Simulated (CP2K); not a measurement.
# PM6 run of C2H4BCl (SMILES B/C=C\Cl)

What is the energy change on altering one bond length of C2H4BCl at PM6? 

The calculation is run with CP2K 2026.2.

2 further runs of the same task are left out: 2 set aside as unsound or not needed.

### Step 1. The structure to begin with

The species is C2H4BCl (8 atoms), meant as a singlet with charge 0. As SMILES, `B/C=C\Cl`. Geometry: relaxed at GFN2-xTB.

Bond lengths: B1–C2 1.542 Å, C2–C3 1.338 Å, C3–Cl4 1.708 Å, B1–H5 1.168 Å, B1–H6 1.169 Å, C2–H7 1.085 Å, C3–H8 1.083 Å. Angles: B1–C2–C3 127.2°, C2–C3–Cl4 124.7°, B1–C2–H7 119.2°, C3–C2–H7 113.6°, C2–B1–H5 120.8°, C2–B1–H6 119.1°, C2–C3–H8 123.4°, Cl4–C3–H8 111.9°, H5–B1–H6 120.1°.

### Step 2. Energy and forces at PM6

File job.inp:

```
&GLOBAL
  PROJECT_NAME job
  RUN_TYPE ENERGY_FORCE
  PRINT_LEVEL MEDIUM
&END GLOBAL

&FORCE_EVAL
  METHOD QS
  &DFT
    CHARGE 0
    MULTIPLICITY 1
    &QS
      METHOD PM6
      EPS_DEFAULT 1.0E-10
      &SE
        &COULOMB
          CUTOFF [angstrom] 50
          RC_RANGE [angstrom] 0
        &END COULOMB
        &EXCHANGE
          CUTOFF [angstrom] 50
          RC_RANGE [angstrom] 0
        &END EXCHANGE
      &END SE
    &END QS
    &POISSON
      PERIODIC NONE
      POISSON_SOLVER ANALYTIC
    &END POISSON
    &SCF
      SCF_GUESS ATOMIC
      EPS_SCF 1.0E-06
      MAX_SCF 80
      &DIAGONALIZATION
        ALGORITHM STANDARD
      &END DIAGONALIZATION
      &MIXING
        METHOD DIRECT_P_MIXING
        ALPHA 0.4
      &END MIXING
    &END SCF
    &PRINT
      &MOMENTS
        PERIODIC F
        REFERENCE COM
        MAX_MOMENT 1
      &END MOMENTS
      &MO ON
        ENERGIES T
        OCCUPATION_NUMBERS T
        NDIGITS 6
        &EACH
          QS_SCF 0
        &END EACH
        ADD_LAST NUMERIC
      &END MO
      &HIRSHFELD OFF
      &END HIRSHFELD
    &END PRINT
  &END DFT
  &SUBSYS
    &CELL
      ABC [angstrom] 19.3 19.6 18.6
      PERIODIC NONE
    &END CELL
    &COORD
      B      0.710730     0.860540     0.745360
      C     -0.505250     0.217240     0.049180
      C     -0.512640    -0.878760    -0.717710
      Cl     0.867180    -1.812940    -1.090920
      H      1.777060     0.398140     0.634190
      H      0.554370     1.823360     1.388780
      H     -1.483640     0.670410     0.168930
      H     -1.407810    -1.277980    -1.177800
    &END COORD
    &TOPOLOGY
      &CENTER_COORDINATES
      &END CENTER_COORDINATES
    &END TOPOLOGY
  &END SUBSYS
  &PRINT
    &FORCES ON
    &END FORCES
  &END PRINT
&END FORCE_EVAL
```

Launch:

```
$ OMP_NUM_THREADS=1 cp2k.psmp job.inp > job.out
```

The log of the run:

```text
CP2K| version string:                                       CP2K version 2026.2
[...]
 GLOBAL| Method name                                                        CP2K
[...]
 GLOBAL| Run type                                                   ENERGY_FORCE
[...]
                             - Atoms:                                          8
[...]
                             - Spherical basis functions:                     25
[...]
 Number of electrons:                                                         22
[...]
     1 P_Mix/Diag. 0.40E+00    0.0     0.70432024       -17.5306885041 -1.75E+01
[...]
    16 DIIS/Diag.  0.28E-06    0.0     0.00000073       -22.3319463556 -1.56E-11
  *** SCF run converged in    16 steps ***
  Core-core repulsion energy [eV]:                           1151.81053125228414
  Core Hamiltonian energy [eV]:                              -945.13367344526637
  Two-electron integral energy [eV]:                        -1628.72004470704383
  Electronic energy [eV]:                                   -1759.49369579878839
  Total energy [eV]:                                         -607.68316454650403
  Atomic reference energy [eV]:                               608.83709365432173
  Heat of formation [kcal/mol]:                                26.61023949377556
[...]
 SE_DIPOLE| Moment [Debye]          1.35353516      -0.18274056       0.14332603
 SE_DIPOLE| Derivative [a.u.]       0.00000000       0.00000000       0.00000000
 ENERGY| Total FORCE_EVAL ( QS ) energy [hartree]            -22.331946355610196
 FORCES| Atomic forces [hartree/bohr]
 FORCES|   Atom     x               y               z               |f|
 FORCES|      1 -2.24080842E-03 -2.99861857E-03 -2.70758440E-03   4.61995119E-03
 FORCES|      2 -5.46758675E-03 -1.19197011E-02 -9.26285469E-03   1.60553498E-02
 FORCES|      3  2.74547832E-03  9.90933875E-03  7.42964539E-03   1.26859086E-02
 FORCES|      4  8.13911937E-03 -2.42953357E-03 -5.46162837E-05   8.49416743E-03
 FORCES|      5  6.88668768E-03 -5.68721757E-03 -2.56473365E-03   9.29240386E-03
 FORCES|      6 -3.43780961E-03  6.84351680E-03  4.16273455E-03   8.71668606E-03
 FORCES|      7 -1.94920576E-03  9.09404889E-03  5.90036962E-03   1.10143311E-02
 FORCES|      8 -4.67587482E-03 -2.81183360E-03 -2.90296052E-03   6.18040398E-03
 FORCES| Sum    -2.77555756E-16  4.30211422E-16 -2.35922393E-16
 FORCES| Total atomic force                                       5.63718406E-16
[...]
```

Wall time 0.26 s (1 thread of Arm Neoverse V1, shared host).

### Step 3. The distorted shape

File qs.inp:

```
&GLOBAL
   PROJECT_NAME qs
   RUN_TYPE ENERGY_FORCE
   PRINT_LEVEL MEDIUM
&END GLOBAL

&FORCE_EVAL
   METHOD QS
   &DFT
      # Quickstep
      &QS
         METHOD PM6
         EPS_DEFAULT 1.0E-10
         &SE
            &COULOMB
               CUTOFF [angstrom] 50
               RC_RANGE [angstrom] 0
            &END COULOMB
            &EXCHANGE
               CUTOFF [angstrom] 50
               RC_RANGE [angstrom] 0
            &END EXCHANGE
         &END SE
      &END QS
      # no periodic images
      &POISSON
         PERIODIC NONE
         POISSON_SOLVER ANALYTIC
      &END POISSON
      # SCF settings
      &SCF
         SCF_GUESS ATOMIC
         EPS_SCF 1.0E-06
         MAX_SCF 80
         &DIAGONALIZATION
            ALGORITHM STANDARD
         &END DIAGONALIZATION
         &MIXING
            METHOD DIRECT_P_MIXING
            ALPHA 0.4
         &END MIXING
      &END SCF
      # extra output
      &PRINT
         &MOMENTS
            PERIODIC F
            REFERENCE COM
            MAX_MOMENT 1
         &END MOMENTS
         &MO ON
            ENERGIES T
            OCCUPATION_NUMBERS T
            NDIGITS 6
            &EACH
               QS_SCF 0
            &END EACH
            ADD_LAST NUMERIC
         &END MO
         &HIRSHFELD OFF
         &END HIRSHFELD
      &END PRINT
   &END DFT
   # structure
   &SUBSYS
      # box in angstrom
      &CELL
         ABC 19.3 19.6 18.5
         PERIODIC NONE
      &END CELL
      &COORD
         B      0.621220     0.820621     0.699354
         C     -0.594760     0.177321     0.003174
         C     -0.602150    -0.918679    -0.763716
         Cl     0.777670    -1.852859    -1.136926
         H      1.687550     0.358221     0.588184
         H      0.464860     1.783441     1.342774
         H     -1.573150     0.630491     0.122924
         H     -1.407810    -1.277980    -1.177800
      &END COORD
      &TOPOLOGY
         &CENTER_COORDINATES
         &END CENTER_COORDINATES
      &END TOPOLOGY
   &END SUBSYS
   # extra output
   &PRINT
      &FORCES ON
      &END FORCES
   &END PRINT
&END FORCE_EVAL
```

Launch:

```
$ OMP_NUM_THREADS=1 cp2k.psmp -i qs.inp > qs.out 2>&1
```

The log of the run:

```text
CP2K| version string:                                       CP2K version 2026.2
[...]
 GLOBAL| Method name                                                        CP2K
[...]
 GLOBAL| Run type                                                   ENERGY_FORCE
[...]
                             - Atoms:                                          8
[...]
                             - Spherical basis functions:                     25
[...]
 Number of electrons:                                                         22
[...]
     1 P_Mix/Diag. 0.40E+00    0.0     0.71033122       -17.4666379281 -1.75E+01
[...]
    16 DIIS/Diag.  0.26E-06    0.0     0.00000067       -22.3246046262 -1.32E-11
  *** SCF run converged in    16 steps ***
  Core-core repulsion energy [eV]:                           1158.09805993408463
  Core Hamiltonian energy [eV]:                              -945.90878842811208
  Two-electron integral energy [eV]:                        -1639.34531487029494
  Electronic energy [eV]:                                   -1765.58144586325966
  Total energy [eV]:                                         -607.48338592917491
  Atomic reference energy [eV]:                               608.83709365432173
  Heat of formation [kcal/mol]:                                31.21724421949665
[...]
 SE_DIPOLE| Moment [Debye]          1.24400111      -0.26627332       0.06280178
 SE_DIPOLE| Derivative [a.u.]       0.00000000       0.00000000       0.00000000
 ENERGY| Total FORCE_EVAL ( QS ) energy [hartree]            -22.324604626193342
 FORCES| Atomic forces [hartree/bohr]
 FORCES|   Atom     x               y               z               |f|
 FORCES|      1 -1.80929834E-03 -2.50513020E-03 -2.27548137E-03   3.83758430E-03
 FORCES|      2 -2.40150340E-03 -6.99205840E-03 -5.20111298E-03   9.03922981E-03
 FORCES|      3  4.47272676E-02  2.94692144E-02  2.95918646E-02   6.11934760E-02
 FORCES|      4  1.33794945E-02 -4.06407504E-03 -1.35706332E-04   1.39837762E-02
 FORCES|      5  6.86167031E-03 -5.72554966E-03 -2.59694878E-03   9.30637316E-03
 FORCES|      6 -3.42640523E-03  6.84819933E-03  4.16890312E-03   8.71882102E-03
 FORCES|      7 -2.17467054E-03  9.19271345E-03  5.92331551E-03   1.11499255E-02
 FORCES|      8 -5.51565549E-02 -2.62233138E-02 -2.94748337E-02   6.78135205E-02
 FORCES| Sum     9.99200722E-16  8.18789481E-16  2.77555756E-16
 FORCES| Total atomic force                                       1.32130825E-15
[...]
```

Run time: 0.24 s. Hardware: 1 thread of Arm Neoverse V1, shared host.

### Step 4. Outcome

At PM6:

```
                                                         quantity          value
                                        first shape: total energy   -22.33195 Eh
                                       first shape: dipole moment         1.37 D
                                         first shape: HOMO energy      -10.24 eV
           first shape: heat of formation at this unrelaxed shape  26.6 kcal/mol
                            first shape: largest force on an atom     0.826 eV/Å
                                    distorted shape: total energy   -22.32460 Eh
                                   distorted shape: dipole moment         1.27 D
                                     distorted shape: HOMO energy      -10.28 eV
       distorted shape: heat of formation at this unrelaxed shape  31.2 kcal/mol
                        distorted shape: largest force on an atom     3.487 eV/Å
energy change with the C3–H8 bond shortened from 1.083 to 0.975 Å       0.200 eV
```

What this shows: With the C3–H8 bond shortened from 1.083 to 0.975 Å the energy rises by 0.20 eV (19.3 kJ/mol). The first shape isn't relaxed at this level, so the change isn't measured from a minimum. The largest force (first shape) is 0.83 eV/Å: the shape isn't a stationary point for this species at this level.
